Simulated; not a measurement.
# CaRe3: one candidate structure, part 3 of 3

Where does CaRe3 go from the start given, BiF3 (D0_3) type (Fm-3m, No. 225)?

DFT PBE, scalar-relativistic, plane waves, PAW.

## (5) Relaxing cell and atoms (candidate A)

Input file input.yaml:

```yaml
crystal:
  lattice:
    - [0.0, 3.1914562132, 3.1914562132]
    - [3.1914562132, 0.0, 3.1914562132]
    - [3.1914562132, 3.1914562132, 0.0]
  atoms:
    - { symbol: Ca, position: [0.0, 0.0, 0.0] }
    - { symbol: Re, position: [0.5, 0.5, 0.5] }
    - { symbol: Re, position: [0.25, 0.25, 0.25] }
    - { symbol: Re, position: [0.75, 0.75, 0.75] }
basis:
  ecutwfc: 420
kpoints:
  mp_grid: { grid: [12, 12, 12] }
hamiltonian:
  xc: pbe
scf:
  occupations: { method: gaussian, width: 0.1 }
output:
  forces: true
  stress: true
  eigenvalues: true
relax:
  adjacent_minimum: "off"
  f_tol: 0.01
  max_steps: 80
  cell: { stress_tol: 0.05 }
```

Launch:

```bash
dft run input.yaml --threads 1 --pin off --max-ram 2560MiB --backend cpu --events-out ev --progress --plain --runs-dir out
```

Output:

```text
Warning: RAYON_NUM_THREADS=1 ignored (pool sized by the plan → 1); use --threads N
Engine: dft, aarch64-unknown-linux-gnu
Pseudopotentials: kind: paw
Pseudopotential: Ca, paw, valence charge 10, recommended cutoff 420 eV (normal), Ca.paw
Pseudopotential: Re, paw, valence charge 15, recommended cutoff 420 eV (normal), Re.paw
Functional definition: PBE
  parameter kappa = 0.804
  parameter beta = 0.06672455060314922
  exchange = pbe_x(kappa = kappa, mu = beta*pi^2/3)
  correlation = pbe_c(beta = beta)
Crystal: 4 atoms, lattice volume = 65.012 Å³
Basis set: ecut = 420 eV, 1243 PW (Γ), exchange–correlation on 64×64×64 points (8 copies of the dense FFT grid, shifted against one another)
Bands: 33, of which v1, the nominal top of the filled ones, is band 28 counted from 1 (27 counted from 0)
Symmetry: 48 space group operations
Space group: Fm-3m (ITA 225), of the structure as read, at distance tolerance 4.0e-5 Å
k-points: 72 of 1728
Non-local potential: Ca, projectors of the file, l = 0: 3, l = 1: 2, l = 2: 2
Non-local potential: Re, projectors of the file, l = 0: 3, l = 1: 2, l = 2: 2, l = 3: 1
PAW form: soft (Blöchl's): semilocal exchange-correlation on the pseudo side does not see the compensation charge
PAW one-centre angular grid: Ca, 110 points (default); XC on 64 Gauss nodes
PAW one-centre angular grid: Re, 590 points (default); XC on 64 Gauss nodes
Initial density: superposition of atomic densities (neutral atoms: chi_scale 0, normalization atom), corrected by the library's trained network
Initial wavefunctions: pseudopotential atomic-orbital guess
Functional: x = pbe(κ = 0.804, μ = 0.2195149727645171), c = pbe(β = 0.06672455060314922)
SCF iter   1: F=—  HF=-34418.586069 eV  |F-HF|=—  |Δ(HF+E_count)|=         —  Δρ=8.17e-3  dr2=6.53e-2  ethr=1.77e-3  ⟨swp⟩=5.9  Hψ=9241  notcnv=0
preconditioner: auto → Kerker (q_TF=auto, 2.653 Å⁻¹)  [metal: Δε(μ)=0.046 eV  Ē_g=8.011 eV  σ=0.100 eV  W_gap=0.26  n_scr=14 (ndim 8)  ℏωp=24.8 eV  f_vac=0.000  D(μ)=2.24/eV (n_scr^D=14)]
SCF iter   2: F=—  HF=-34418.580345 eV  |F-HF|=—  |Δ(HF+E_count)|=   5.72e-3  Δρ=4.70e-3  dr2=2.17e-2  ethr=1.19e-4  ⟨swp⟩=1.0  Hψ=2952  notcnv=0
SCF iter   3: F=—  HF=-34418.577546 eV  |F-HF|=—  |Δ(HF+E_count)|=   2.80e-3  Δρ=7.21e-4  dr2=2.39e-4  ethr=3.95e-5  ⟨swp⟩=2.0  Hψ=3055  notcnv=0
SCF iter   4: F=—  HF=-34418.577520 eV  |F-HF|=—  |Δ(HF+E_count)|=   2.65e-5  Δρ=1.75e-4  dr2=3.00e-5  ethr=4.34e-7  ⟨swp⟩=2.0  Hψ=3273  notcnv=0
SCF iter   5: F=—  HF=-34418.577523 eV  |F-HF|=—  |Δ(HF+E_count)|=   3.04e-6  Δρ=5.72e-5  dr2=3.14e-6  ethr=5.45e-8  ⟨swp⟩=2.1  Hψ=3182  notcnv=0
SCF iter   6: F=—  HF=-34418.577523 eV  |F-HF|=—  |Δ(HF+E_count)|=   3.89e-7  Δρ=9.87e-6  dr2=1.11e-7  ethr=5.70e-9  ⟨swp⟩=2.0  Hψ=3032  notcnv=0
SCF iter   7: F=-34418.577522 eV  HF=-34418.577523 eV  |F-HF|=7.13e-9  |Δ(HF+E_count)|=   2.39e-8  Δρ=3.07e-6  dr2=9.35e-9  ethr=1.82e-10  ⟨swp⟩=7.5  Hψ=8107  notcnv=0
SCF 1 converged in 7 iterations: F = -34418.577522 eV  dr2 = 9.35e-9
relax step   1: F+E_penalty+E_count = -34418.57752250 eV  Δ(F+E_penalty+E_count) = +0.000e0 eV  max|allowed force component| = 1.850e-17 eV/Å  Δτ_max = 0.0000 Å  P = +0.294 GPa  Ω = 65.012 Å³  (7 SCF iters, dr2 threshold 1.00e-7 eV, accepted)
Crystal: 4 atoms, lattice volume = 65.292 Å³
Initial density: handed on by an earlier stage of this run
Initial wavefunctions: those handed on with the density
iter 1 solved again at ethr=2.32e-7 eV; its pass at ethr=3.10e-3 eV (dr2=1.28e-4 eV) is discarded
SCF iter   1: F=—  HF=-34418.577054 eV  |F-HF|=—  |Δ(HF+E_count)|=         —  Δρ=3.33e-4  dr2=1.40e-4  ethr=2.32e-7  ⟨swp⟩=2.0  Hψ=10878  notcnv=0
preconditioner: auto → Kerker (q_TF=auto, 2.651 Å⁻¹)  [metal: Δε(μ)=0.039 eV  Ē_g=7.953 eV  σ=0.100 eV  W_gap=0.22  n_scr=14 (ndim 8)  ℏωp=24.7 eV  f_vac=0.000  D(μ)=2.22/eV (n_scr^D=14)]
SCF iter   2: F=—  HF=-34418.577040 eV  |F-HF|=—  |Δ(HF+E_count)|=   1.32e-5  Δρ=1.74e-4  dr2=3.55e-5  ethr=2.32e-7  ⟨swp⟩=2.1  Hψ=2700  notcnv=0
SCF iter   3: F=—  HF=-34418.577035 eV  |F-HF|=—  |Δ(HF+E_count)|=   5.91e-6  Δρ=3.46e-5  dr2=9.08e-7  ethr=6.45e-8  ⟨swp⟩=2.0  Hψ=3151  notcnv=0
iter 4 did not close the SCF: its close was put off for the readings that it lacked (scf_convergence_deferred on its scf_iter line)
SCF iter   4: F=-34418.577034 eV  HF=-34418.577034 eV  |F-HF|=2.85e-9  |Δ(HF+E_count)|=   1.46e-7  Δρ=6.31e-6  dr2=1.95e-8  ethr=1.65e-9  ⟨swp⟩=2.0  Hψ=3146  notcnv=0
iter 5 did not close the SCF: its close was put off for the readings that it lacked (scf_convergence_deferred on its scf_iter line)
SCF iter   5: F=-34418.577034 eV  HF=-34418.577034 eV  |F-HF|=3.27e-10  |Δ(HF+E_count)|=   1.03e-9  Δρ=1.08e-6  dr2=8.35e-10  ethr=3.55e-11  ⟨swp⟩=2.4  Hψ=3715  notcnv=0
SCF iter   6: F=-34418.577034 eV  HF=-34418.577034 eV  |F-HF|=2.18e-11  |Δ(HF+E_count)|=  5.82e-11  Δρ=2.47e-7  dr2=3.57e-11  ethr=1.52e-12  ⟨swp⟩=1.0  Hψ=6063  notcnv=0
SCF 2 converged in 6 iterations: F = -34418.577034 eV  dr2 = 3.57e-11
relax step   2: F+E_penalty+E_count = -34418.57703437 eV  Δ(F+E_penalty+E_count) = +4.881e-4 eV  max|allowed force component| = 1.619e-16 eV/Å  Δτ_max = 0.0000 Å  P = -0.633 GPa  Ω = 65.292 Å³  energy of the carried Pulay correction = -1.889e-4 eV  (6 SCF iters, dr2 threshold 2.17e-7 eV, rejected (line search))
Crystal: 4 atoms, lattice volume = 65.101 Å³
iter 1 solved again at ethr=1.11e-7 eV; its pass at ethr=3.10e-3 eV (dr2=6.09e-5 eV) is discarded
SCF iter   1: F=—  HF=-34418.577549 eV  |F-HF|=—  |Δ(HF+E_count)|=         —  Δρ=2.28e-4  dr2=6.57e-5  ethr=1.11e-7  ⟨swp⟩=2.0  Hψ=10819  notcnv=0
preconditioner: auto → Kerker (q_TF=auto, 2.653 Å⁻¹)  [metal: Δε(μ)=0.044 eV  Ē_g=7.971 eV  σ=0.100 eV  W_gap=0.24  n_scr=14 (ndim 8)  ℏωp=24.8 eV  f_vac=0.000  D(μ)=2.20/eV (n_scr^D=14)]
SCF iter   2: F=—  HF=-34418.577545 eV  |F-HF|=—  |Δ(HF+E_count)|=   3.59e-6  Δρ=1.19e-4  dr2=1.66e-5  ethr=1.11e-7  ⟨swp⟩=2.1  Hψ=2691  notcnv=0
SCF iter   3: F=—  HF=-34418.577541 eV  |F-HF|=—  |Δ(HF+E_count)|=   3.96e-6  Δρ=2.38e-5  dr2=4.29e-7  ethr=3.02e-8  ⟨swp⟩=2.0  Hψ=3151  notcnv=0
SCF iter   4: F=—  HF=-34418.577543 eV  |F-HF|=—  |Δ(HF+E_count)|=   2.26e-6  Δρ=4.35e-6  dr2=9.25e-9  ethr=7.80e-10  ⟨swp⟩=2.0  Hψ=3148  notcnv=0
SCF iter   5: F=—  HF=-34418.577543 eV  |F-HF|=—  |Δ(HF+E_count)|=  4.44e-10  Δρ=7.65e-7  dr2=4.18e-10  ethr=1.68e-11  ⟨swp⟩=2.5  Hψ=3780  notcnv=0
SCF iter   6: F=-34418.577543 eV  HF=-34418.577543 eV  |F-HF|=7.28e-12  |Δ(HF+E_count)|=  3.64e-11  Δρ=1.69e-7  dr2=1.64e-11  ethr=1.00e-12  ⟨swp⟩=4.0  Hψ=7684  notcnv=0
SCF 3 converged in 6 iterations: F = -34418.577543 eV  dr2 = 1.64e-11
relax step   3: F+E_penalty+E_count = -34418.57754343 eV  Δ(F+E_penalty+E_count) = -2.093e-5 eV  max|allowed force component| = 7.401e-17 eV/Å  Δτ_max = 0.0000 Å  P = -0.002 GPa  Ω = 65.101 Å³  energy of the carried Pulay correction = -5.986e-5 eV  (6 SCF iters, accepted)
Initial wavefunctions: pseudopotential atomic-orbital guess (no wavefunctions were taken with the density)
iter 1 solved again at ethr=4.92e-7 eV; its pass at ethr=3.10e-3 eV (dr2=2.70e-4 eV) is discarded
SCF iter   1: F=—  HF=-34418.577582 eV  |F-HF|=—  |Δ(HF+E_count)|=         —  Δρ=3.65e-6  dr2=1.31e-9  ethr=4.92e-7  ⟨swp⟩=2.9  Hψ=15108  notcnv=0
eigensolver tolerance schedule: the retry pair's looser diagonalisation over-reported the residual by 205680.50 of it (diagonalisation noise at an unbounded share of the residual, at the tolerance the schedule requests for it); recorded, not acted on — ethr = c·dr2/N_el stays at c = 1.0e-1
preconditioner: auto → Kerker (q_TF=auto, 2.653 Å⁻¹)  [metal: Δε(μ)=0.043 eV  Ē_g=7.969 eV  σ=0.100 eV  W_gap=0.24  n_scr=14 (ndim 8)  ℏωp=24.8 eV  f_vac=0.000  D(μ)=2.20/eV (n_scr^D=14)]
SCF iter   2: F=—  HF=-34418.577591 eV  |F-HF|=—  |Δ(HF+E_count)|=   8.18e-6  Δρ=1.97e-6  dr2=4.37e-10  ethr=2.39e-12  ⟨swp⟩=3.2  Hψ=5356  notcnv=0
iter 3 did not close the SCF: its close was put off for the readings that it lacked (scf_convergence_deferred on its scf_iter line)
SCF iter   3: F=-34418.577591 eV  HF=-34418.577591 eV  |F-HF|=2.91e-11  |Δ(HF+E_count)|=  2.91e-11  Δρ=6.06e-7  dr2=3.23e-11  ethr=1.00e-12  ⟨swp⟩=3.0  Hψ=4341  notcnv=0
iter 4 did not close the SCF: its close was put off for the readings that it lacked (scf_convergence_deferred on its scf_iter line)
SCF iter   4: F=-34418.577591 eV  HF=-34418.577591 eV  |F-HF|=2.18e-11  |Δ(HF+E_count)|=  3.64e-11  Δρ=7.21e-8  dr2=1.54e-12  ethr=1.00e-12  ⟨swp⟩=1.0  Hψ=2376  notcnv=0
iter 5 did not close the SCF: its close was put off for the readings that it lacked (scf_convergence_deferred on its scf_iter line)
SCF iter   5: F=-34418.577591 eV  HF=-34418.577591 eV  |F-HF|=0.00e0  |Δ(HF+E_count)|=  1.46e-11  Δρ=1.29e-8  dr2=6.98e-14  ethr=1.00e-12  ⟨swp⟩=1.0  Hψ=2376  notcnv=0
iter 6 did not close the SCF: its close was put off for the readings that it lacked (scf_convergence_deferred on its scf_iter line)
SCF iter   6: F=-34418.577591 eV  HF=-34418.577591 eV  |F-HF|=0.00e0  |Δ(HF+E_count)|=  7.28e-12  Δρ=2.16e-9  dr2=1.49e-15  ethr=1.00e-12  ⟨swp⟩=1.0  Hψ=2376  notcnv=0
SCF iter   7: F=-34418.577591 eV  HF=-34418.577591 eV  |F-HF|=1.46e-11  |Δ(HF+E_count)|=  1.46e-11  Δρ=5.91e-10  dr2=2.23e-16  ethr=1.00e-12  ⟨swp⟩=1.0  Hψ=5040  notcnv=0
SCF 4 converged in 7 iterations: F = -34418.577591 eV  dr2 = 2.23e-16
relax step   4: F+E_penalty+E_count = -34418.57759051 eV  Δ(F+E_penalty+E_count) = -4.707e-5 eV  max|allowed force component| = 6.939e-17 eV/Å  Δτ_max = 0.0000 Å  P = -0.001 GPa  Ω = 65.101 Å³  stress off target by 1.44e-3 GPa  SCF on the basis re-selected at this cell (its energy is not comparable with the rows above)  (7 SCF iters)
basis re-selected at this cell: Δ(F+E_penalty+E_count) = -4.707e-5 eV, ΔP = +0.000 GPa vs the last step (what re-selecting the basis moved, of the pressure what is left beyond the Pulay correction that the steps carried, after the strain that the cell walked since its last selection, with what the two solves' SCF thresholds leave and, on support functions, any second-order correction that the steps lacked; it is no measure of the basis error at this ecutwfc). This SCF's stress stands 1.44e-3 GPa from its target on what of the cell is left free (relax.cell.stress_tol is 5.00e-2 GPa) and its largest allowed force component is 6.94e-17 eV/Å (relax.f_tol is 1.00e-2 eV/Å): within both
SCF converged after 7 iterations
Free energy (F): -34418.577591 eV
Harris-Foulkes:  -34418.577591 eV  (|F-HF|=1.46e-11)
Internal energy: -34418.566587 eV  (E = F + TS)
E sigma→0 (E₀):  -34418.572089 eV
Entropy (-TS):   -0.011004 eV (-2.751 meV/atom)
Fermi energy:    19.558930 eV
--- Per-component energies (eV) ---
  E_band       = -417.344002
  E_kinetic    = 1899.612239
  E_local      = -3176.356146  (includes V_loc(G=0)·N_el)
  E_nonlocal   = 215.159012
  E_hartree    = 1110.797348
  E_xc         = -1347.363979
  E_vxc        = -1081.430136  (∫ρ·V_xc dr)
  E_paw        = -26836.479265  (= ΣΔE_a)
  E_vpaw       = -495.923413  (= ΣTr[D̂ρ^β])
  E_aug_tail   = -0.000253  (compensation charges beyond the density's cutoff)
  E_ewald      = -6283.935542
  E_smearing   = -0.011004  (= −TS)
  E_closure    = -0.000000  (closes the sum)
  Σ components = -34418.577591   (vs F -34418.577591, Δ=0.00e0)
--- Forces (eV/Å), atoms counted from 1 ---
  atom   1  Ca    -0.00000000    -0.00000000     0.00000000
  atom   2  Re     0.00000000     0.00000000    -0.00000000
  atom   3  Re    -0.00000000    -0.00000000    -0.00000000
  atom   4  Re     0.00000000     0.00000000     0.00000000
  max |Σ_I F_I| component: 5.55e-17 eV/Å
--- Stress (GPa, compression-positive) ---
       -0.001437       0.000000       0.000000
       -0.000000      -0.001437      -0.000000
        0.000000      -0.000000      -0.001437
  P = ⅓ Tr σ = -0.0014 GPa (-0.014 kbar)
--- Band table (eV; the first three rows and the last of 72) ---
  k-point 0: bands = ["-60.6948", "-60.1558", "-60.1458", "-22.5976", "-22.5976", "-22.5976", "-22.1162", "-22.1162", "-22.1162", "-21.9163", "-21.9163", "-21.9163", "-19.1261", "-0.4470", "-0.4470", "-0.4470", "11.3977", "14.6924", "14.6924", "16.9401", "16.9401", "16.9401", "17.1022", "17.1022", "17.1022", "19.7992", "19.7992", "19.7992", "21.0250", "21.0250", "21.7616", "21.7616", "25.4824"]
  k-point 1: bands = ["-60.6945", "-60.1558", "-60.1460", "-22.6005", "-22.6005", "-22.5992", "-22.1124", "-22.1124", "-22.1070", "-21.9262", "-21.9172", "-21.9172", "-19.1236", "-0.4509", "-0.4468", "-0.4468", "11.5168", "14.7671", "14.7671", "16.6240", "16.8249", "16.8249", "17.2085", "17.2085", "17.2955", "19.7266", "19.7266", "19.7832", "20.9920", "20.9920", "21.7691", "21.7691", "24.6206"]
  k-point 2: bands = ["-60.6939", "-60.1557", "-60.1468", "-22.6081", "-22.6081", "-22.6022", "-22.1021", "-22.1021", "-22.0837", "-21.9523", "-21.9199", "-21.9199", "-19.1167", "-0.4610", "-0.4462", "-0.4462", "11.8597", "14.9849", "14.9849", "16.2315", "16.6735", "16.6735", "17.3354", "17.3354", "17.3385", "19.4940", "19.4940", "19.7634", "20.9346", "20.9346", "21.7779", "21.7779", "23.2229"]
  k-point 71: bands = ["-60.6901", "-60.1532", "-60.1532", "-22.6960", "-22.6060", "-22.6060", "-22.1393", "-21.9801", "-21.9798", "-21.9793", "-21.9688", "-21.9688", "-19.0835", "-0.4662", "-0.4662", "-0.4305", "14.6338", "14.7510", "14.7510", "15.7788", "16.6811", "17.3154", "17.3154", "17.8579", "17.9514", "17.9514", "18.7977", "19.2079", "20.9295", "20.9295", "20.9395", "21.3165", "22.5438"]
--- Relaxed structure (3 steps of the walk, 2 accepted, 1 SCFs on fresh bases) ---
  F+E_penalty+E_count = -34418.57759051 eV   max|allowed force component| = 6.939e-17 eV/Å   (the final SCF, on the basis selected at the relaxed cell)
  cell:  # Å, volume = 65.1010 Å³
    - [-8.916901057567283e-35, 3.192904208167278, 3.192904208167278]
    - [3.192904208167278, 1.2738430082238982e-35, 3.192904208167278]
    - [3.192904208167278, 3.192904208167278, 0.0]
  atoms:
    - { symbol: Ca, position: [-1.706255341690811e-36, 5.615759950573669e-38, 9.653314789897863e-37] }
    - { symbol: Re, position: [0.49999999999999994, 0.49999999999999994, 0.49999999999999994] }
    - { symbol: Re, position: [0.24999999999999997, 0.24999999999999997, 0.24999999999999997] }
    - { symbol: Re, position: [0.75, 0.75, 0.75] }
```

Wall time 27 s (1 thread of Arm Neoverse V2, shared host); peak memory 0.41 GiB.

Relaxation path:

```csv
step,energy from step 1 (eV/cell),largest force component (eV/Å),pressure (GPa),volume (Å³)
1,0.0000,0.0000,0.29,65.01
2,0.0005,0.0000,-0.63,65.29
3,0.0000,0.0000,0.00,65.10
4,-0.0001,0.0000,0.00,65.10
```

Step 1 is the start. Step 4 repeats the geometry before it on a plane-wave basis chosen anew for that cell, so its energy need not be comparable with the rows above. Step 2 was tried and not accepted.

Lengths and angles in the start's conventional setting:

|  | before | after | change |
| --- | --- | --- | --- |
| a (Å) | 6.383 | 6.386 | 0.0 % |
| b (Å) | 6.383 | 6.386 | 0.0 % |
| c (Å) | 6.383 | 6.386 | 0.0 % |
| volume (Å³/atom) | 16.25 | 16.28 | +0.1 % |
| shortest distance (Å) | 2.764 | 2.765 | 0.0 % |
| space group (0.01 Å) | Fm-3m | Fm-3m | same |

Forces and stress were held to the start's 48 operations: a distortion of lower symmetry was not tested.

## (6) Changed: hubbard.sites [{species: Re, l: d, u_eff: 2.0}], hubbard.double_counting fll, mixing.algorithm msr1, mixing.beta 0.2, mixing.ndim 8

Input file input.yaml:

```yaml
crystal:
  lattice:
    - [0.0, 3.1929042082, 3.1929042082]
    - [3.1929042082, 0.0, 3.1929042082]
    - [3.1929042082, 3.1929042082, 0.0]
  atoms:
    - { symbol: Ca, position: [0.0, 0.0, 0.0] }
    - { symbol: Re, position: [0.5, 0.5, 0.5] }
    - { symbol: Re, position: [0.25, 0.25, 0.25] }
    - { symbol: Re, position: [0.75, 0.75, 0.75] }
basis:
  ecutwfc: 420
kpoints:
  mp_grid: { grid: [12, 12, 12] }
hamiltonian:
  xc: pbe
  hubbard: { sites: [{ species: Re, l: d, u_eff: 2.0 }], double_counting: fll }
scf:
  occupations: { method: gaussian, width: 0.1 }
  mixing: { algorithm: msr1, beta: 0.2, ndim: 8 }
output:
  forces: true
  eigenvalues: true
  stress: true
```

Launch:

```bash
dft run input.yaml --threads 1 --pin off --max-ram 2560MiB --backend cpu --events-out ev --progress --plain --runs-dir out
```

Output (excerpt; [...] marks lines left out):

```text
Warning: RAYON_NUM_THREADS=1 ignored (pool sized by the plan → 1); use --threads N
Ca: projections on atomic orbitals take those of the free atom [Ne] 3s2 3p6 4s2, of charge +0.00 (hamiltonian.pseudopotentials.projection_atoms); the dataset's partial waves leave at most 2.9e-7 of an orbital's norm unspanned inside its sphere
[...]
  atom   1  Ca    -0.00000000     0.00000000     0.00000000
  atom   2  Re     0.00000000     0.00000000     0.00000000
  atom   3  Re     0.00000000    -0.00000000     0.00000000
  atom   4  Re    -0.00000000     0.00000000     0.00000000
[...]
--- Stress (GPa, compression-positive) ---
       -0.564643       0.000000       0.000000
       -0.000000      -0.564643      -0.000000
        0.000000       0.000000      -0.564643
  P = ⅓ Tr σ = -0.5646 GPa (-5.646 kbar)
--- Band table (eV; the first three rows and the last of 72) ---
[...]
Occupation matrices written to <dir>
```

It took 11 s on 1 thread of Arm Neoverse V2, shared host; peak memory 0.5 GiB.

```csv
run,ending,energy change,pressure (GPa),gap (eV),force (eV/Å),cycles,time
step 5,converged,0,0.0,0.00,0.00,-,27 s
variant,converged,+1.75 eV/atom (U changed: no physical gain or loss),-0.6,0.00,0.00,9,11 s
```

Changing the Hubbard U and mixing moves the energy by +1.75 eV/atom, and the pressure goes from 0.0 to -0.6 GPa. The U term adds an energy of its own, so the shift says nothing about which run is better.

## (7) Ranking

This closing draws on all 3 parts.

Formation energies count from the elements, computed with the same settings in runs not shown here.

Rows marked E are candidates relaxed earlier by the same steps.

| candidate | start | space group at the end | atoms | volume (Å³/atom) | energy above the lowest (meV/atom) | gap on the mesh (eV) | formation energy (eV/atom) |
| --- | --- | --- | --- | --- | --- | --- | --- |
| A | BiF3 (D0_3) type (Fm-3m, No. 225) | Fm-3m | 4 | 16.28 | 0.0 | 0.00 | +0.630 |
| E1 | Cu3Au (L1_2) type (Pm-3m, No. 221) | Pm-3m | 4 | 16.96 | 467.1 | 0.00 | +1.097 |
| E2 | ReO3 type (Pm-3m, No. 221) | Pm-3m | 4 | 24.86 | 4051.3 | 0.00 | +4.681 |

In words: A (Fm-3m) is lowest, 467 meV/atom under E1. The ranking holds among these candidates alone. The lowest formation energy here, +0.63 eV/atom, is positive, so the elements lie lower than the structures tried; another structure of the compound can lie lower. Spin-orbit coupling is left out for Re.
